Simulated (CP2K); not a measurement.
# UBLYP-D3(BJ)/DZVP-MOLOPT-SR-GTH (core potential) run of AlClOF (SMILES [O][Al]([F])[Cl])

What is the vertical doublet–quartet gap of AlClOF at UBLYP-D3(BJ)/DZVP-MOLOPT-SR-GTH (core potential)? 

The calculation is run with CP2K 2026.2.

1 further run of the same task is left out (set aside as unsound or not needed).

## 1. Starting point

The species is AlClOF (4 atoms), meant as a doublet with charge 0. As SMILES, `[O][Al]([F])[Cl]`. Geometry: relaxed at PBE0-D4/def2-TZVP.

Bond lengths: O1–Al2 1.724 Å, Al2–F3 1.632 Å, Al2–Cl4 2.063 Å. Angles: O1–Al2–F3 118.6°, O1–Al2–Cl4 118.4°, F3–Al2–Cl4 122.9°.

## 2. The energy at UBLYP-D3(BJ)/DZVP-MOLOPT-SR-GTH (core potential)

Contents of run.inp:

```
&GLOBAL
   PROJECT run
   RUN_TYPE ENERGY
   PRINT_LEVEL MEDIUM
&END GLOBAL

&FORCE_EVAL
   METHOD QS
   &DFT
      BASIS_SET_FILE_NAME BASIS_MOLOPT
      POTENTIAL_FILE_NAME GTH_POTENTIALS
      CHARGE 0
      MULTIPLICITY 2
      UNRESTRICTED_KOHN_SHAM T
      &QS
         METHOD GPW
         EPS_DEFAULT 1.0E-10
      &END QS
      &MGRID
         CUTOFF 400
         REL_CUTOFF 50
         NGRIDS 4
      &END MGRID
      &POISSON
         PERIODIC NONE
         POISSON_SOLVER MULTIPOLE
      &END POISSON
      &SCF
         SCF_GUESS ATOMIC
         EPS_SCF 1.0E-05
         MAX_SCF 40
         &OT ON
            MINIMIZER DIIS
            PRECONDITIONER FULL_ALL
         &END OT
         &OUTER_SCF
            EPS_SCF 1.0E-05
            MAX_SCF 2
         &END OUTER_SCF
      &END SCF
      &XC
         &XC_FUNCTIONAL BLYP
         &END XC_FUNCTIONAL
         &VDW_POTENTIAL
            POTENTIAL_TYPE PAIR_POTENTIAL
            &PAIR_POTENTIAL
               TYPE DFTD3(BJ)
               PARAMETER_FILE_NAME dftd3.dat
               REFERENCE_FUNCTIONAL BLYP
               R_CUTOFF 15
            &END PAIR_POTENTIAL
         &END VDW_POTENTIAL
      &END XC
      &PRINT
         &MOMENTS
            PERIODIC F
            REFERENCE COM
            MAX_MOMENT 1
         &END MOMENTS
         &MO_CUBES
            NLUMO 2
            NHOMO -1
            WRITE_CUBE F
         &END MO_CUBES
         &HIRSHFELD OFF
         &END HIRSHFELD
      &END PRINT
   &END DFT
   &SUBSYS
      &CELL
         ABC [angstrom] 9.3 9.8 9.3
         PERIODIC NONE
      &END CELL
      &COORD
         O      0.993300     0.591700     1.294800
         Al     0.061900    -0.095200     0.016700
         F      0.278100    -1.671200    -0.348900
         Cl    -1.277700     1.114400    -0.982900
      &END COORD
      &TOPOLOGY
         &CENTER_COORDINATES
         &END CENTER_COORDINATES
      &END TOPOLOGY
      &KIND O
         BASIS_SET DZVP-MOLOPT-SR-GTH-q6
         POTENTIAL GTH-BLYP-q6
      &END KIND
      &KIND Al
         BASIS_SET DZVP-MOLOPT-SR-GTH-q3
         POTENTIAL GTH-BLYP-q3
      &END KIND
      &KIND F
         BASIS_SET DZVP-MOLOPT-SR-GTH-q7
         POTENTIAL GTH-BLYP-q7
      &END KIND
      &KIND Cl
         BASIS_SET DZVP-MOLOPT-SR-GTH-q7
         POTENTIAL GTH-BLYP-q7
      &END KIND
   &END SUBSYS
&END FORCE_EVAL
```

Run with:

```
$ OMP_NUM_THREADS=1 cp2k.psmp -i run.inp > run.out 2>&1
```

The log of the run:

```text
CP2K| version string:                                       CP2K version 2026.2
[...]
 GLOBAL| Method name                                                        CP2K
[...]
 GLOBAL| Run type                                                         ENERGY
[...]
 DFT| Spin unrestricted (spin-polarized) Kohn-Sham calculation               UKS
 DFT| Multiplicity                                                             2
[...]
 DFT| Charge                                                                   0
[...]
 FUNCTIONAL| BECKE88:
 FUNCTIONAL| LYP:
[...]
 QS| Method:                                                                 GPW
[...]
 QS| Density cutoff [a.u.]:                                                200.0
[...]
 QS| Relative density cutoff [a.u.]:                                        25.0
[...]
                             - Atoms:                                          4
[...]
                             - Spherical basis functions:                     52
[...]
 Number of electrons:                                                         12
[...]
     1 OT DIIS     0.15E+00    3.4     0.09499382       -56.0773959204 -5.61E+01
[...]
    35 OT DIIS     0.15E+00    3.0     0.00000546       -57.3278031510 -1.25E-07
  *** SCF run converged in    35 steps ***
[...]
  Overlap energy of the core charge distribution:               0.00000000593836
  Self energy of the core charge distribution:               -145.71541679334712
  Core Hamiltonian energy:                                     38.96256454582937
  Hartree energy:                                              61.25598986339136
  Exchange-correlation energy:                                -11.82532298288910
  Dispersion energy:                                           -0.00561778996608
  Total energy:                                               -57.32780315104323
[...]
                     Mulliken Population Analysis
 #  Atom  Element  Kind  Atomic population (alpha,beta) Net charge  Spin moment
       1     O        1         3.655306     2.688913    -0.344219     0.966394
       2     Al       2         1.003695     1.025017     0.971288    -0.021323
       3     F        3         3.708713     3.696449    -0.405162     0.012264
       4     Cl       4         3.632286     3.589621    -0.221907     0.042665
 # Total charge and spin       12.000000    11.000000    -0.000000     1.000000
[...]
  Dipole moment [Debye]
    X= -0.5934380E+00 Y=  0.2441503E+00 Z= -0.5622435E+00  Total=      0.8531681
[...]
 HOMO - LUMO gap [eV] :    1.330149
 ENERGY| Total FORCE_EVAL ( QS ) energy [hartree]            -57.327803151043227
[...]
```

It took 6.8 min on 1 thread of Intel Xeon at 2.70GHz, shared host; peak memory 1 GiB.

## 3. The quartet at the same level

Contents of job.inp:

```
&GLOBAL
  PROJECT job
  RUN_TYPE ENERGY
  PRINT_LEVEL MEDIUM
&END GLOBAL
&FORCE_EVAL
  METHOD Quickstep
  &DFT
    BASIS_SET_FILE_NAME BASIS_MOLOPT
    POTENTIAL_FILE_NAME GTH_POTENTIALS
    MULTIPLICITY 4
    UKS T
    # Quickstep
    &QS
      METHOD GPW
      EPS_DEFAULT 1.0E-10
    &END QS
    # plane-wave cutoff in Ry
    &MGRID
      CUTOFF 400
      REL_CUTOFF 50
      NGRIDS 4
    &END MGRID
    # cluster boundary conditions
    &POISSON
      PERIODIC NONE
      POISSON_SOLVER MULTIPOLE
    &END POISSON
    # SCF settings
    &SCF
      SCF_GUESS ATOMIC
      EPS_SCF 1.0E-05
      MAX_SCF 40
      &OT
        MINIMIZER DIIS
        PRECONDITIONER FULL_ALL
      &END OT
      &OUTER_SCF
        EPS_SCF 1.0E-05
        MAX_SCF 2
      &END OUTER_SCF
    &END SCF
    # functional
    &XC
      &XC_FUNCTIONAL BLYP
      &END XC_FUNCTIONAL
      &VDW_POTENTIAL
        POTENTIAL_TYPE PAIR_POTENTIAL
        &PAIR_POTENTIAL
          TYPE DFTD3(BJ)
          PARAMETER_FILE_NAME dftd3.dat
          REFERENCE_FUNCTIONAL BLYP
          R_CUTOFF 15
        &END PAIR_POTENTIAL
      &END VDW_POTENTIAL
    &END XC
    &PRINT
      &MOMENTS
        PERIODIC F
        REFERENCE COM
        MAX_MOMENT 1
      &END MOMENTS
      &MO_CUBES
        NLUMO 2
        NHOMO -1
        WRITE_CUBE F
      &END MO_CUBES
      &HIRSHFELD OFF
      &END HIRSHFELD
    &END PRINT
  &END DFT
  # structure
  &SUBSYS
    # box in angstrom
    &CELL
      ABC 9.3 9.8 9.3
      PERIODIC NONE
    &END CELL
    &COORD
      O      0.993300     0.591700     1.294800
      Al     0.061900    -0.095200     0.016700
      F      0.278100    -1.671200    -0.348900
      Cl    -1.277700     1.114400    -0.982900
    &END COORD
    &TOPOLOGY
      &CENTER_COORDINATES
      &END CENTER_COORDINATES
    &END TOPOLOGY
    &KIND O
      BASIS_SET DZVP-MOLOPT-SR-GTH-q6
      POTENTIAL GTH-BLYP-q6
    &END KIND
    &KIND Al
      BASIS_SET DZVP-MOLOPT-SR-GTH-q3
      POTENTIAL GTH-BLYP-q3
    &END KIND
    &KIND F
      BASIS_SET DZVP-MOLOPT-SR-GTH-q7
      POTENTIAL GTH-BLYP-q7
    &END KIND
    &KIND Cl
      BASIS_SET DZVP-MOLOPT-SR-GTH-q7
      POTENTIAL GTH-BLYP-q7
    &END KIND
  &END SUBSYS
&END FORCE_EVAL
```

Run with:

```
$ OMP_NUM_THREADS=1 cp2k.psmp -i job.inp -o job.out
```

The log of the run:

```text
CP2K| version string:                                       CP2K version 2026.2
[...]
 GLOBAL| Method name                                                        CP2K
[...]
 GLOBAL| Run type                                                         ENERGY
[...]
 DFT| Spin unrestricted (spin-polarized) Kohn-Sham calculation               UKS
 DFT| Multiplicity                                                             4
[...]
 DFT| Charge                                                                   0
[...]
 FUNCTIONAL| BECKE88:
 FUNCTIONAL| LYP:
[...]
 QS| Method:                                                                 GPW
[...]
 QS| Density cutoff [a.u.]:                                                200.0
[...]
 QS| Relative density cutoff [a.u.]:                                        25.0
[...]
                             - Atoms:                                          4
[...]
                             - Spherical basis functions:                     52
[...]
 Number of electrons:                                                         13
[...]
     1 OT DIIS     0.15E+00    3.0     0.06645898       -56.1190541673 -5.61E+01
[...]
    21 OT DIIS     0.15E+00    3.7     0.00000828       -57.1124070027 -2.06E-07
  *** SCF run converged in    21 steps ***
[...]
  Overlap energy of the core charge distribution:               0.00000000593836
  Self energy of the core charge distribution:               -145.71541679334712
  Core Hamiltonian energy:                                     39.10073108021146
  Hartree energy:                                              61.25790835921108
  Exchange-correlation energy:                                -11.75001186478846
  Dispersion energy:                                           -0.00561778996608
  Total energy:                                               -57.11240700274077
[...]
                     Mulliken Population Analysis
 #  Atom  Element  Kind  Atomic population (alpha,beta) Net charge  Spin moment
       1     O        1         3.720809     2.261916     0.017274     1.458893
       2     Al       2         1.884377     0.847356     0.268267     1.037020
       3     F        3         3.679603     3.615038    -0.294641     0.064565
       4     Cl       4         3.715211     3.275689     0.009100     0.439521
 # Total charge and spin       13.000000    10.000000    -0.000000     3.000000
[...]
  Dipole moment [Debye]
    X= -0.3475189E+00 Y=  0.1869039E+01 Z=  0.3259697E+00  Total=      1.9288160
[...]
 HOMO - LUMO gap [eV] :    0.555370
 ENERGY| Total FORCE_EVAL ( QS ) energy [hartree]            -57.112407002740774
[...]
```

Run time: 3.5 min. Hardware: 1 thread of Intel Xeon at 2.70GHz, shared host; peak memory 1 GiB.

## 4. Outcome

At UBLYP-D3(BJ)/DZVP-MOLOPT-SR-GTH (core potential):

| quantity | value |
| --- | --- |
| doublet: total energy | -57.32780 Eh |
| doublet: dipole moment | 0.85 D |
| doublet: HOMO energy (highest over α and β) | -7.65 eV |
| doublet: LUMO energy (lowest over α and β) | -6.32 eV |
| doublet: dispersion energy | -14.75 kJ/mol |
| doublet: ⟨S²⟩ | 0.753 |
| quartet: total energy | -57.11241 Eh |
| quartet: dipole moment | 1.93 D |
| quartet: HOMO energy (highest over α and β) | -2.51 eV |
| quartet: dispersion energy | -14.75 kJ/mol |
| quartet: ⟨S²⟩ | 3.757 |
| vertical energy of the quartet above the doublet | 5.861 eV |

In words: At this shape the quartet lies 5.86 eV (135 kcal/mol) above the doublet.
